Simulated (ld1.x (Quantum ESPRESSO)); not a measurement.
# A TM potential for actinium, from input to tests

Aim: build the potential from the settings below, then test how well it stands in for the atom: other configurations, scattering, ghost states and the plane-wave cutoff that it needs.

Method: ld1.x (Quantum ESPRESSO) 7.5, PBE, scalar-relativistic.

## 1. The atom and the settings

The settings as typed:

```json
{
  "element": "actinium (Ac, Z = 89)",
  "type": "norm-conserving Troullier–Martins (Kleinman–Bylander form)",
  "frozen core": "[Rn]",
  "valence charge": "3",
  "reference configuration": "6d1 7s2 7p0",
  "partial waves": "7s (bound): rc 3.80 bohr; 6d (bound): rc 3.80 bohr; 5f channel at 0.05 Ry: rc 3.55 bohr; 7p (bound, empty): rc 4.20 bohr",
  "local potential": "the p channel",
  "core correction": "Bessel-smoothed model core inside 2.70 bohr"
}
```

The outer shells as boxes (Hund's rule for the drawing; the calculation is spin-unpolarised):

```
[Rn] core
6d [↑ ][  ][  ][  ][  ]
7s [↑↓]
7p [  ][  ][  ]
```

## 2. Generating the potential

Ac.in reads:

```
 &input
   title='Ac', zed=89., rel=1, dft='PBE', iswitch=3,
   config='[Rn] 5f-2 6d1 7s2 7p0',
   nld=4, rlderiv=4.55, eminld=-2.0, emaxld=5.0, deld=0.02
 /
 &inputp
   pseudotype=2, tm=.true., lloc=1,
   nlcc=.true., new_core_ps=.true., rcore=2.70,
   file_pseudopw='Ac.UPF', file_wfcaegen='ae.wfc', file_wfcncgen='nc.wfc', file_beta='beta', file_chi='chi'
 /
4
7S  1  0   2.00   0.00  3.80  3.80  0.0
6D  3  2   1.00   0.00  3.80  3.80  0.0
5F  4  3  -2.00   0.05  3.55  3.55  0.0
7P  2  1   0.00   0.00  4.20  4.20  0.0
 &test
   configts(1)='6d1 7s2 7p0'
 /
```

The run is started by

```
ld1.x < Ac.in > Ac.out
```

Output in Ac.out (without the banner and most projector matrices):

```text
     Program LD1 v.7.5
     --------------------------- All-electron run ----------------------------

     Ac
     scalar relativistic calculation

     atomic number is 89.00
     dft =PBE   lsd =0 sic =0 latt =0  beta=0.20 tr2=1.0E-14
     Exchange-correlation= PBE
                           (   1   4   3   4   0   0   0)
     mesh =1289 r(mesh) = 100.62127 a.u. xmin = -7.00 dx = 0.01250
     1 Ry =  13.60569312 eV, c = 137.03599908

     n l     nl                  e(Ry)          e(Ha)          e(eV)
     1 0     1S 1( 2.00)     -7873.5173     -3936.7586   -107124.6601
     2 0     2S 1( 2.00)     -1453.4931      -726.7466    -19775.7817
     2 1     2P 1( 6.00)     -1219.9261      -609.9631    -16597.9405
     3 0     3S 1( 2.00)      -362.4540      -181.2270     -4931.4373
     3 1     3P 1( 6.00)      -297.0770      -148.5385     -4041.9378
     4 0     4S 1( 2.00)       -90.0625       -45.0313     -1225.3629
     4 1     4P 1( 6.00)       -68.6904       -34.3452      -934.5801
     3 2     3D 1(10.00)      -237.6221      -118.8111     -3233.0140
     5 0     5S 1( 2.00)       -19.3143        -9.6571      -262.7838
     5 1     5P 1( 6.00)       -12.8720        -6.4360      -175.1327
     4 2     4D 1(10.00)       -46.2487       -23.1244      -629.2460
     6 0     6S 1( 2.00)        -2.9832        -1.4916       -40.5879
     5 2     5D 1(10.00)        -5.8894        -2.9447       -80.1288
     4 3     4F 1(14.00)       -22.1056       -11.0528      -300.7615
     6 1     6P 1( 6.00)        -1.4789        -0.7394       -20.1211
     6 2     6D 1( 1.00)        -0.1655        -0.0828        -2.2521
     7 0     7S 1( 2.00)        -0.2899        -0.1450        -3.9448
     7 1     7P 1( 0.00)        -0.0870        -0.0435        -1.1843

     final scf error:  8.0E-15 reached in  30 iterations

     Etot =  -51407.762214 Ry,  -25703.881107 Ha, -699438.236826 eV

     Ekin =   59735.427838 Ry,   29867.713919 Ha,  812741.899737 eV
     Encl = -129524.662602 Ry,  -64762.331301 Ha,-1762272.811219 eV
     Eh   =   19271.067127 Ry,    9635.533563 Ha,  262196.225477 eV
     Exc  =    -889.594577 Ry,    -444.797289 Ha,  -12103.550820 eV

     normalization and overlap integrals

     s(1S/1S) =  1.000000  <r> =   0.0143  <r2> =    0.0003  r(max) =   0.0086
     s(2S/2S) =  1.000000  <r> =   0.0602  <r2> =    0.0043  r(max) =   0.0510
     s(2P/2P) =  1.000000  <r> =   0.0556  <r2> =    0.0038  r(max) =   0.0428
     s(3S/3S) =  1.000000  <r> =   0.1552  <r2> =    0.0276  r(max) =   0.1439
     s(3P/3P) =  1.000000  <r> =   0.1588  <r2> =    0.0293  r(max) =   0.1457
     s(4S/4S) =  1.000000  <r> =   0.3376  <r2> =    0.1286  r(max) =   0.3203
     s(4P/4P) =  1.000000  <r> =   0.3625  <r2> =    0.1492  r(max) =   0.3409
     s(3D/3D) =  1.000000  <r> =   0.1442  <r2> =    0.0243  r(max) =   0.1193
     s(5S/5S) =  1.000000  <r> =   0.7140  <r2> =    0.5696  r(max) =   0.6780
     s(5P/5P) =  1.000000  <r> =   0.8047  <r2> =    0.7266  r(max) =   0.7493
     s(4D/4D) =  1.000000  <r> =   0.3773  <r2> =    0.1639  r(max) =   0.3452
     s(6S/6S) =  1.000000  <r> =   1.5994  <r2> =    2.8576  r(max) =   1.4533
     s(5D/5D) =  1.000000  <r> =   0.9607  <r2> =    1.0495  r(max) =   0.8597
     s(4F/4F) =  1.000000  <r> =   0.3787  <r2> =    0.1688  r(max) =   0.3009
     s(6P/6P) =  1.000000  <r> =   1.9756  <r2> =    4.3956  r(max) =   1.7531
     s(6D/6D) =  1.000000  <r> =   3.5567  <r2> =   15.1206  r(max) =   2.6482
     s(7S/7S) =  1.000000  <r> =   4.3386  <r2> =   21.2421  r(max) =   3.7579
     s(7P/7P) =  1.000000  <r> =   6.3304  <r2> =   45.8454  r(max) =   5.2011

     ------------------------ End of All-electron run ------------------------

     --------------------- Generating NC pseudopotential ---------------------

      Generating local pot.: lloc=1, matching radius rcloc =   4.2000

      Computing core charge for nlcc:

       r > 2.72 : true rho core
      Core charge pseudized with two Bessel functions
      Integrated core pseudo-charge :  11.50

      Wfc   7S  rcut= 3.805  Using Troullier-Martins method

      Wfc   6D  rcut= 3.805  Using Troullier-Martins method

      Wfc   5F  rcut= 3.530  Using Troullier-Martins method

     ------------------- End of pseudopotential generation -------------------

     [... the all-electron block is printed once more ...]


     Computing logarithmic derivative in   4.56142
     Computing logarithmic derivative in   4.56142
     Computing the partial wave expansion
     R is outside the sphere for l=    0 j= 0.00
       no projector for channel:   1
     R is outside the sphere for l=    2 j= 0.00
     R is outside the sphere for l=    3 j= 0.00

     ---------------------- Testing the pseudopotential ----------------------

     Ac
     scalar relativistic calculation

     atomic number is 89.00   valence charge is  3.00
     dft =PBE   lsd =0 sic =0 latt =0  beta=0.20 tr2=1.0E-14
     mesh =1289 r(mesh) = 100.62127 xmin = -7.00 dx = 0.01250

     n l     nl             e AE (Ry)        e PS (Ry)    De AE-PS (Ry)
     3 2     6D   1( 1.00)       -0.16552       -0.16552        0.00000
     1 0     7S   1( 2.00)       -0.28994       -0.28994        0.00000
     2 1     7P   1( 0.00)       -0.08705       -0.08706        0.00001

     eps = 3.2E-16  iter =  4

     Etot =  -51407.762214 Ry,  -25703.881107 Ha, -699438.236826 eV
     Etotps =   -13.786929 Ry,      -6.893465 Ha,    -187.580727 eV

     Ekin =       1.330579 Ry,       0.665289 Ha,      18.103447 eV
     Encl =      -3.391198 Ry,      -1.695599 Ha,     -46.139595 eV
     Ehrt =       1.981724 Ry,       0.990862 Ha,      26.962725 eV
     Ecxc =     -12.478241 Ry,      -6.239120 Ha,    -169.775115 eV
     (Ecc =     -11.217826 Ry,      -5.608913 Ha,    -152.626298 eV)
     Epseu=      -1.229793 Ry,      -0.614897 Ha,     -16.732189 eV

     ---------------------- End of pseudopotential test ----------------------
```

Run time: 2.7 s. Hardware: 1 thread of Neoverse-N1, shared host. This counts the later configuration tests of the new file too.

Partial waves on a coarse radial grid (AE all-electron, PS pseudo):

```tsv
r (bohr)	7s AE	7s PS	7p AE	7p PS
0.210	-0.0773	0.0098	-0.0402	0.0018
0.420	0.0648	0.0204	0.0093	0.0072
0.630	0.1578	0.0327	0.1174	0.0158
0.840	-0.0287	0.0476	0.0515	0.0272
1.050	-0.2073	0.0664	-0.0670	0.0407
1.260	-0.2714	0.0902	-0.1556	0.0557
1.470	-0.2332	0.1203	-0.1939	0.0717
1.680	-0.1330	0.1577	-0.1878	0.0883
1.890	-0.0069	0.2028	-0.1504	0.1054
2.100	0.1212	0.2550	-0.0943	0.1233
2.310	0.2373	0.3123	-0.0292	0.1425
2.520	0.3350	0.3710	0.0383	0.1638
2.730	0.4126	0.4269	0.1037	0.1879
2.940	0.4710	0.4753	0.1647	0.2154
3.150	0.5122	0.5131	0.2200	0.2464
3.360	0.5386	0.5387	0.2689	0.2800
3.570	0.5525	0.5525	0.3113	0.3147
3.780	0.5561	0.5561	0.3472	0.3478
3.990	0.5513	0.5513	0.3770	0.3770
4.200	0.5398	0.5398	0.4009	0.4009
4.410	0.5230	0.5230	0.4194	0.4194
4.620	0.5022	0.5022	0.4328	0.4328
4.830	0.4786	0.4786	0.4416	0.4416
5.040	0.4530	0.4530	0.4464	0.4464
5.250	0.4263	0.4263	0.4477	0.4477
5.460	0.3992	0.3992	0.4460	0.4460
```

[end of part 1 of 2]
